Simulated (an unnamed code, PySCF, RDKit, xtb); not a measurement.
# BSi2H3O2: from the formula to a structure, part 2 of 2

Only the formula BSi2H3O2 is given. Aim: find the structure of lowest free energy at 298.15 K, then its properties.

xtb, the unnamed code and PySCF; isolated molecules. Earlier steps stand in the parts before.

### Step 12. c425 at CCSD(T)/def2-SVP

input.yaml reads:

```yaml
crystal:
  periodic: [false, false, false]
  atoms:
    - {symbol: B, position_ang: [-0.783553, -1.242602, 0.265244]}
    - {symbol: O, position_ang: [0.558385, -1.027068, 0.049750]}
    - {symbol: O, position_ang: [-1.646663, -0.172560, 0.205305]}
    - {symbol: Si, position_ang: [-0.968971, 1.390882, 0.087365]}
    - {symbol: Si, position_ang: [1.038254, 0.517694, -0.498641]}
    - {symbol: H, position_ang: [-1.195271, -2.348372, 0.502176]}
    - {symbol: H, position_ang: [-1.887013, 2.196018, -0.777991]}
    - {symbol: H, position_ang: [2.364760, 0.807228, 0.131043]}
basis:
  gaussian:
    orbitals: def2-SVP
correlation:
  method: ccsd_t
  frozen_orbitals: {Si: 5, B: 1, H: 0, O: 1}
```

Started as:

```
$ dft run input.yaml --threads 1 --pin off --max-ram 2610MiB --events-out events.jsonl --progress --plain --runs-dir runs
```

What it wrote (excerpt; [...] marks lines left out):

```text
Warning: RAYON_NUM_THREADS=1 ignored (pool sized by the plan → 1); use --threads N
Functional definition: HF
  name "HF"
[...]
883 factors; integrals over basis functions are off by at most 1.1e-3 eV
[...]
mean field -20511.48689861 eV, -753.7832403388 hartree, gradient 6.5e-6 eV, S^2 0.000000; 0 other end points of the search recorded, 0 dependent functions left out; unrestricted orbitals would lower it
13 core orbitals not correlated: weight in the atoms' cores, before any rotation towards them, 1.000 or more for the frozen orbitals, at most 0.000 for the correlated occupied ones
reference -20511.48689861 eV, -753.7832403388 hartree; 13, 13 occupied and 67, 67 virtual orbitals, 883 factors
second order -17.07065433 eV of doubles, -0.00000000 eV of singles
cycle   1  -17.38241495 eV  change   -3.1e-1 eV  update   1.4e-1
[...]
cycle  11  -18.15304854 eV  change    2.1e-6 eV  update   1.6e-5
perturbative correction -0.66953461 eV, -0.0246049432 hartree
Total energy: -20530.30948177 eV, -754.4749575115 hartree
```

Wall time 5.1 s (1 thread of Intel Xeon 6975P-C (Granite Rapids), shared host).

For c425 the log finds that unrestricted Hartree-Fock orbitals lie lower, a sign to watch the closed-shell reference there.

### Step 13. Putting it together

Energies in kcal/mol from c937a; G adds the thermal terms to the CCSD(T)/def2-SVP + MP2/def2-TZVPP - MP2/def2-SVP energy. The columns left of the relaxed level are at the tight-binding geometries.

```csv
label,SMILES,spin,GFN2-xTB,HF/STO-3G,r2SCAN-D4/def2-SVP,"r2SCAN-D4/def2-SVP, relaxed",HF/def2-SVP,MP2/def2-SVP,CCSD(T)/def2-SVP + MP2/def2-TZVPP - MP2/def2-SVP,G,share at equilibrium,T1
c937a,[BH]1[O][Si][O][SiH2]1 ‡,singlet,0.0,0.0,0.0,0.0,0.0,0.0,0.0,0.0,100.0 %,0.018
c425,[BH]1[O][SiH][SiH][O]1 ‡,singlet,-0.3,24.7,8.1,6.3,23.9,14.0,15.3,15.5,< 0.1 %,0.022
```

‡ marks the bonded skeleton alone, with all bonds drawn single: no Lewis structure was assigned that passes a check against the bond lengths.

Lowest found: c937a, `[BH]1[O][Si][O][SiH2]1` ‡, a singlet of point group Cs. Bond lengths: B1–O2 1.363 Å, O2–Si4 1.748 Å, O3–Si4 1.667 Å, B1–Si5 2.043 Å, O3–Si5 1.720 Å, B1–H6 1.210 Å, Si5–H7 1.494 Å, Si5–H8 1.494 Å. Some angles: B1–O2–Si4 121.8°, O2–B1–Si5 107.1°, O2–Si4–O3 98.3°, Si4–O3–Si5 119.3°, B1–Si5–O3 93.6°, O2–B1–H6 119.3°, Si5–B1–H6 133.6°, B1–Si5–H7 118.1°, B1–Si5–H8 118.1°, O3–Si5–H7 108.7°.

```xyz
8

B     0.3489   -2.0301   -0.3516
O    -0.8399   -1.6543   -0.9036
O    -0.3993    0.4843    0.4779
Si   -1.5667   -0.1022   -0.5578
Si    0.9729   -0.4893    0.8362
H     0.8103   -3.1151   -0.6226
H     1.0290   -0.7158    2.3120
H     2.2063    0.2533    0.4364
```

‡ marks the bonded skeleton alone, with all bonds drawn single: no Lewis structure was assigned that passes a check against the bond lengths.

### Step 14. Density, orbitals and dipole (PBE0/def2-TZVPD)

input.yaml reads:

```yaml
basis:
  gaussian:
    orbitals: def2-TZVPD
crystal:
  periodic: [false, false, false]
  atoms:
    - {symbol: B, position_ang: [0.348914, -2.030148, -0.351617]}
    - {symbol: O, position_ang: [-0.839858, -1.654295, -0.903562]}
    - {symbol: O, position_ang: [-0.399295, 0.484344, 0.477926]}
    - {symbol: Si, position_ang: [-1.566660, -0.102207, -0.557849]}
    - {symbol: Si, position_ang: [0.972917, -0.489310, 0.836189]}
    - {symbol: H, position_ang: [0.810294, -3.115083, -0.622571]}
    - {symbol: H, position_ang: [1.028981, -0.715777, 2.312013]}
    - {symbol: H, position_ang: [2.206307, 0.253271, 0.436425]}
total_charge: 0
output: {forces: true, orbitals: {seedname: orbitals}}
hamiltonian:
  xc: {name: PBE0}
```

Started as:

```
$ dft run input.yaml --threads 1 --pin off --max-ram 2610MiB --events-out events.jsonl --progress --plain --runs-dir runs
```

What it wrote (excerpt; [...] marks lines left out):

```text
Warning: RAYON_NUM_THREADS=1 ignored (pool sized by the plan → 1); use --threads N
Functional definition: PBE0
  name "PBE0"
[...]
1278 factors; their error is unknown
[...]
mean field -20568.02817628 eV, -755.8610939682 hartree, gradient 6.5e-5 eV, S^2 0.000000; 0 other end points of the search recorded, 0 dependent functions left out
[...]
reference -20568.02821691 eV, -755.8610954613 hartree; 26, 26 occupied and 204, 204 virtual orbitals, 1278 factors
[...]
Atom 3 at    -1.566660    -0.102207    -0.557849 Å, force     0.985222    -0.435806     0.393240 eV/Å
Atom 4 at     0.972917    -0.489310     0.836189 Å, force    -0.546883     0.340279    -0.167488 eV/Å
Atom 5 at     0.810294    -3.115083    -0.622571 Å, force    -0.096371     0.244896     0.065993 eV/Å
Atom 6 at     1.028981    -0.715777     2.312013 Å, force    -0.013923     0.018240    -0.119612 eV/Å
Atom 7 at     2.206307     0.253271     0.436425 Å, force    -0.104895    -0.056534     0.025246 eV/Å
Dipole moment:     0.102997    -0.040853     0.043536 e Å
```

It took 8.1 s on 1 thread of Intel Xeon 6975P-C (Granite Rapids), shared host; peak memory 0.61 GiB.

### Step 15. Frequencies after a tight-binding relaxation (GFN2-xTB)

start.xyz reads:

```xyz
8
c937a
B      0.348914    -2.030148    -0.351617
O     -0.839858    -1.654295    -0.903562
O     -0.399295     0.484344     0.477926
Si    -1.566660    -0.102207    -0.557849
Si     0.972917    -0.489310     0.836189
H      0.810294    -3.115083    -0.622571
H      1.028981    -0.715777     2.312013
H      2.206307     0.253271     0.436425
```

Started as:

```
$ xtb start.xyz --gfn 2 --ohess tight
```

What it wrote (excerpt; [...] marks lines left out):

```text
[...]
         ::                     SUMMARY                     ::
         :::::::::::::::::::::::::::::::::::::::::::::::::::::
         :: total energy             -14.489229320338 Eh    ::
         :: gradient norm              0.000472047700 Eh/a0 ::
         :: HOMO-LUMO gap              2.726966590349 eV    ::
         ::.................................................::
         :: SCC energy               -14.572486025876 Eh    ::
         :: -> isotropic ES            0.080081974571 Eh    ::
         :: -> anisotropic ES         -0.004858612596 Eh    ::
         :: -> anisotropic XC         -0.003009659354 Eh    ::
         :: -> dispersion             -0.006079837908 Eh    ::
         :: repulsion energy           0.083256705538 Eh    ::
         :: add. restraining           0.000000000000 Eh    ::
         :: total charge               0.000000000000 e     ::
         :::::::::::::::::::::::::::::::::::::::::::::::::::::
[...]
          | TOTAL ENERGY              -14.489229320351 Eh   |
          | TOTAL ENTHALPY            -14.444728948323 Eh   |
          | TOTAL FREE ENERGY         -14.480708231589 Eh   |
          | GRADIENT NORM               0.000472140323 Eh/α |
[...]
```

### Step 16. Electronic excitations (TD-B3LYP/def2-SVPD)

An in-house driver calls PySCF's response routines at TD-B3LYP/def2-SVPD; it has no typed input.

What it wrote:

```text
coarse grid: 8368 points
cycle   1  E = -755.6221794214  dE =  5.130e-01  |g| = 1.030e+00  |ddm| = 3.931e+00
cycle   2  E = -754.8178288959  dE =  8.044e-01  |g| = 2.196e+00  |ddm| = 3.373e+00
cycle   3  E = -755.8258223544  dE = -1.008e+00  |g| = 1.292e-01  |ddm| = 2.286e+00
cycle   4  E = -755.8261316898  dE = -3.093e-04  |g| = 1.409e-01  |ddm| = 3.859e-01
cycle   5  E = -755.8300247297  dE = -3.893e-03  |g| = 2.980e-02  |ddm| = 1.544e-01
cycle   6  E = -755.8302344902  dE = -2.098e-04  |g| = 2.919e-03  |ddm| = 4.562e-02
cycle   7  E = -755.8302368806  dE = -2.390e-06  |g| = 9.175e-04  |ddm| = 7.371e-03
final grid: 73592 points
cycle   8  E = -755.9431126296  dE = -1.337e-05  |g| = 2.133e-03  |ddm| = 4.415e-02
cycle   9  E = -755.9431110102  dE =  1.619e-06  |g| = 3.624e-03  |ddm| = 7.437e-03
cycle  10  E = -755.9431135112  dE = -2.501e-06  |g| = 4.886e-04  |ddm| = 4.309e-03
cycle  11  E = -755.9431135645  dE = -5.331e-08  |g| = 1.427e-04  |ddm| = 7.730e-04
cycle  12  E = -755.9431135676  dE = -3.113e-09  |g| = 7.646e-05  |ddm| = 2.039e-04
cycle  13  E = -755.9431135688  dE = -1.188e-09  |g| = 9.577e-06  |ddm| = 8.690e-05
cycle  14  E = -755.9431135688  dE = -3.138e-11  |g| = 2.646e-06  |ddm| = 2.130e-05
converged SCF energy = -755.9431135688

Static polarisability (au): isotropic 71.689, principal 60.115 71.172 83.781

Singlet excitations
state   eV       nm        f      main configurations
  1   4.0964    302.7   0.00076   H->L 0.83, H-1->L 0.14
  2   4.8259    256.9   0.03738   H-1->L 0.76, H->L 0.11
  3   5.0011    247.9   0.02501   H->L+1 0.78, H-1->L+1 0.16
  4   5.6722    218.6   0.05451   H-1->L+1 0.78, H->L+1 0.12
  5   6.0010    206.6   0.03510   H-2->L 0.94
  6   6.0651    204.4   0.00000   H-3->L 0.98
  7   6.1161    202.7   0.00025   H->L+2 0.88, H-1->L+2 0.09
  8   6.7321    184.2   0.09300   H-1->L+2 0.72, H->L+2 0.09

Triplet excitations (Tamm-Dancoff, eV): 3.0285 3.7074 4.7189
```

The roots found:

```csv
excited state,energy (eV),strength
1,4.096,0.0008
2,4.826,0.0374
3,5.001,0.0250
4,5.672,0.0545
5,6.001,0.0351
6,6.065,0.0000
7,6.116,0.0003
8,6.732,0.0930
```

### Step 17. NMR shieldings (GIAO PBE0/pcSseg-1)

An in-house driver calls PySCF's response routines at GIAO PBE0/pcSseg-1; it has no typed input.

What it wrote:

```text
coarse grid: 8368 points
cycle   1  E = -755.4931197211  dE =  5.221e-01  |g| = 9.878e-01  |ddm| = 2.684e+00
cycle   2  E = -754.9897780187  dE =  5.033e-01  |g| = 1.860e+00  |ddm| = 2.069e+00
cycle   3  E = -755.6707326169  dE = -6.810e-01  |g| = 1.089e-01  |ddm| = 1.556e+00
cycle   4  E = -755.6716818497  dE = -9.492e-04  |g| = 9.814e-02  |ddm| = 1.720e-01
cycle   5  E = -755.6734557339  dE = -1.774e-03  |g| = 2.376e-02  |ddm| = 7.834e-02
cycle   6  E = -755.6735687439  dE = -1.130e-04  |g| = 2.523e-03  |ddm| = 2.116e-02
cycle   7  E = -755.6735703587  dE = -1.615e-06  |g| = 6.635e-04  |ddm| = 3.817e-03
final grid: 73592 points
cycle   8  E = -755.7204360547  dE = -6.370e-06  |g| = 9.570e-03  |ddm| = 1.237e-02
cycle   9  E = -755.7204050093  dE =  3.105e-05  |g| = 1.624e-02  |ddm| = 1.496e-02
cycle  10  E = -755.7204517876  dE = -4.678e-05  |g| = 7.115e-04  |ddm| = 1.036e-02
cycle  11  E = -755.7204519086  dE = -1.211e-07  |g| = 1.843e-04  |ddm| = 9.195e-04
cycle  12  E = -755.7204519142  dE = -5.591e-09  |g| = 9.698e-05  |ddm| = 1.714e-04
cycle  13  E = -755.7204519160  dE = -1.779e-09  |g| = 1.677e-05  |ddm| = 9.223e-05
cycle  14  E = -755.7204519161  dE = -6.048e-11  |g| = 2.719e-06  |ddm| = 1.725e-05
converged SCF energy = -755.7204519161

GIAO shielding tensors (ppm)
atom      isotropic    diamagn.    paramagn.     s11        s22        s33       span
  0 B       34.859     197.937    -163.078    -41.104     39.276    106.405    147.509
  1 O      -74.138     400.095    -474.233   -269.644   -230.077    277.308    546.952
  2 O      126.181     398.345    -272.164   -108.049    206.891    279.702    387.751
  3 Si     261.141     877.266    -616.125     -4.324    279.342    508.404    512.728
  4 Si     372.893     880.125    -507.233    297.329    339.399    481.949    184.620
  5 H       24.450      28.529      -4.079     21.648     25.075     26.626      4.978
  6 H       26.227      28.452      -2.225     22.791     24.845     31.046      8.255
  7 H       26.227      28.862      -2.635     22.791     24.845     31.046      8.255
```

Isotropic shieldings (absolute, not shifts):

```csv
atoms,shielding (ppm)
B1,34.9
O2,-74.1
O3,126.2
Si4,261.1
Si5,372.9
H6,24.45
H7,26.23
H8,26.23
```

### Step 18. The cation at the same geometry (PBE0/def2-TZVPD)

Edit input.yaml of step 14 so:

```diff
@@ -1,4 +1 @@
-basis:
-  gaussian:
-    orbitals: def2-TZVPD
 crystal:
@@ -14,5 +11,10 @@
     - {symbol: H, position_ang: [2.206307, 0.253271, 0.436425]}
-total_charge: 0
-output: {forces: true, orbitals: {seedname: orbitals}}
+basis:
+  gaussian:
+    orbitals: def2-TZVPD
+total_charge: 1
+magnetization:
+  spin_polarized: true
+  initial_magnetization: 1
 hamiltonian:
-  xc: {name: PBE0}
+  xc: pbe0
```

Started as:

```
$ dft run input.yaml --threads 1 --pin off --max-ram 2610MiB --events-out events.jsonl --progress --plain --runs-dir runs
```

What it wrote (excerpt; [...] marks lines left out):

```text
Warning: RAYON_NUM_THREADS=1 ignored (pool sized by the plan → 1); use --threads N
Functional definition: PBE0
  name "PBE0"
[...]
1278 factors; their error is unknown
[...]
mean field -20558.50249609 eV, -755.5110316778 hartree, gradient 4.4e-5 eV, S^2 0.756196; 2 other end points of the search recorded, 0 dependent functions left out
reference -20558.50253691 eV, -755.5110331780 hartree; 26, 25 occupied and 204, 205 virtual orbitals, 1278 factors
Total energy: -20558.50253691 eV, -755.5110331780 hartree
```

Wall time 16 s (1 thread of Intel Xeon 6975P-C (Granite Rapids), shared host); peak memory 0.72 GiB.

Difference from the parent: 9.53 eV.

### Step 19. The anion at the same geometry (PBE0/def2-TZVPD)

Edit input.yaml of step 18 so:

```diff
@@ -1 +1,4 @@
+basis:
+  gaussian:
+    orbitals: def2-TZVPD
 crystal:
@@ -11,6 +14,7 @@
     - {symbol: H, position_ang: [2.206307, 0.253271, 0.436425]}
-basis:
-  gaussian:
-    orbitals: def2-TZVPD
-total_charge: 1
+total_charge: -1
+hamiltonian:
+  xc: {name: PBE0}
+scf:
+  lower_state_search: "off"
 magnetization:
@@ -18,3 +22 @@
   initial_magnetization: 1
-hamiltonian:
-  xc: pbe0
```

Started as:

```
$ dft run input.yaml --threads 1 --pin off --max-ram 2610MiB --events-out events.jsonl --progress --plain --runs-dir runs
```

What it wrote (excerpt; [...] marks lines left out):

```text
Warning: RAYON_NUM_THREADS=1 ignored (pool sized by the plan → 1); use --threads N
Functional definition: PBE0
  name "PBE0"
[...]
1278 factors; their error is unknown
[...]
mean field -20568.53508551 eV, -755.8797225386 hartree, gradient 8.2e-6 eV, S^2 0.762537; 0 other end points of the search recorded, 0 dependent functions left out
reference -20568.53512692 eV, -755.8797240604 hartree; 27, 26 occupied and 203, 204 virtual orbitals, 1278 factors
Total energy: -20568.53512692 eV, -755.8797240604 hartree
Checks for a lower state left out: stability, starts, cluster_reference, orbital_swaps, neighbouring_geometries, increment
```

It took 7.8 s on 1 thread of Intel Xeon 6975P-C (Granite Rapids), shared host; peak memory 0.65 GiB.

Parent less the species with the added electron: 0.51 eV.

### Step 20. The triplet at the same geometry (PBE0/def2-TZVPD)

Edit input.yaml of step 19 so:

```diff
@@ -1,4 +1 @@
-basis:
-  gaussian:
-    orbitals: def2-TZVPD
 crystal:
@@ -14,9 +11,5 @@
     - {symbol: H, position_ang: [2.206307, 0.253271, 0.436425]}
-total_charge: -1
-hamiltonian:
-  xc: {name: PBE0}
-scf:
-  lower_state_search: "off"
-magnetization:
-  spin_polarized: true
-  initial_magnetization: 1
+basis:
+  gaussian: {orbitals: def2-TZVPD}
+magnetization: {spin_polarized: true, initial_magnetization: 2}
+hamiltonian: {xc: pbe0}
```

Started as:

```
$ dft run input.yaml --threads 1 --pin off --max-ram 2610MiB --events-out events.jsonl --progress --plain --runs-dir runs
```

What it wrote (excerpt; [...] marks lines left out):

```text
Warning: RAYON_NUM_THREADS=1 ignored (pool sized by the plan → 1); use --threads N
Functional definition: PBE0
  name "PBE0"
[...]
1278 factors; their error is unknown
[...]
mean field -20565.11765875 eV, -755.7541344216 hartree, gradient 4.8e-5 eV, S^2 2.002225; 0 other end points of the search recorded, 0 dependent functions left out
reference -20565.11769869 eV, -755.7541358893 hartree; 27, 25 occupied and 203, 205 virtual orbitals, 1278 factors
Total energy: -20565.11769869 eV, -755.7541358893 hartree
```

Run time: 11 s. Hardware: 1 thread of Intel Xeon 6975P-C (Granite Rapids), shared host; peak memory 0.72 GiB.

It lies 2.91 eV above the singlet.

### Step 21. What came out

This closing draws on all 2 parts.

| quantity | value |
| --- | --- |
| lowest structure found | [BH]1[O][Si][O][SiH2]1 ‡, singlet, Cs |
| next finalist | [BH]1[O][SiH][SiH][O]1 ‡, singlet, 15.5 kcal/mol higher in G |
| share at equilibrium, among the finalists | 100.0 % |
| funnel | 127 starts, 107 minima at GFN2-xTB, 11 screening runs, 3 rescued, 3 relaxed, 2 ranked |
| harmonic wavenumbers, lowest and highest (r2SCAN-D4/def2-SVP) | 178 and 2603 cm⁻¹ |
| rotational constants, same geometry | 0.1884, 0.1137, 0.07271 cm⁻¹ |
| dipole moment (PBE0/def2-TZVPD) | 0.57 D |
| HOMO energy (PBE0/def2-TZVPD) | -7.59 eV |
| LUMO energy (PBE0/def2-TZVPD) | -2.16 eV |
| HOMO–LUMO gap (PBE0/def2-TZVPD) | 5.43 eV |
| lowest excitation (TD-B3LYP/def2-SVPD) | 4.10 eV (f = 0.001) |
| strongest of the states computed, same level | 6.73 eV (f = 0.093) |
| lowest triplet excitation, same level, Tamm-Dancoff | 3.03 eV |
| vertical ionisation energy | 9.53 eV |
| vertical electron affinity | 0.51 eV |
| vertical triplet less singlet | +2.91 eV |

In words: `[BH]1[O][Si][O][SiH2]1` ‡ comes out lowest. The margin of 15.5 kcal/mol over the next finalist is beyond the usual error of the last level; it says nothing of structures that weren't ranked. HF/STO-3G, r2SCAN-D4/def2-SVP, r2SCAN-D4/def2-SVP, relaxed, HF/def2-SVP and MP2/def2-SVP already put its bonding pattern lowest among the structures in one piece; GFN2-xTB favours the singlet [BH]1[O][SiH][SiH][O]1 ‡ (c543a, not a finalist). A large T1 diagnostic among the finalists warns that one reference determinant may not suffice. It concerns: the finalist [BH]1[O][SiH][SiH][O]1 ‡ (singlet). Lowest found is not proven lowest: the search is finite, and each finalist counts with one conformer. Patterns outside the rules of the enumeration were met only by chance. The lowest isomer need not be the one that is made and kept in a bottle, which depends on barriers.

‡ marks the bonded skeleton alone, with all bonds drawn single: no Lewis structure was assigned that passes a check against the bond lengths.
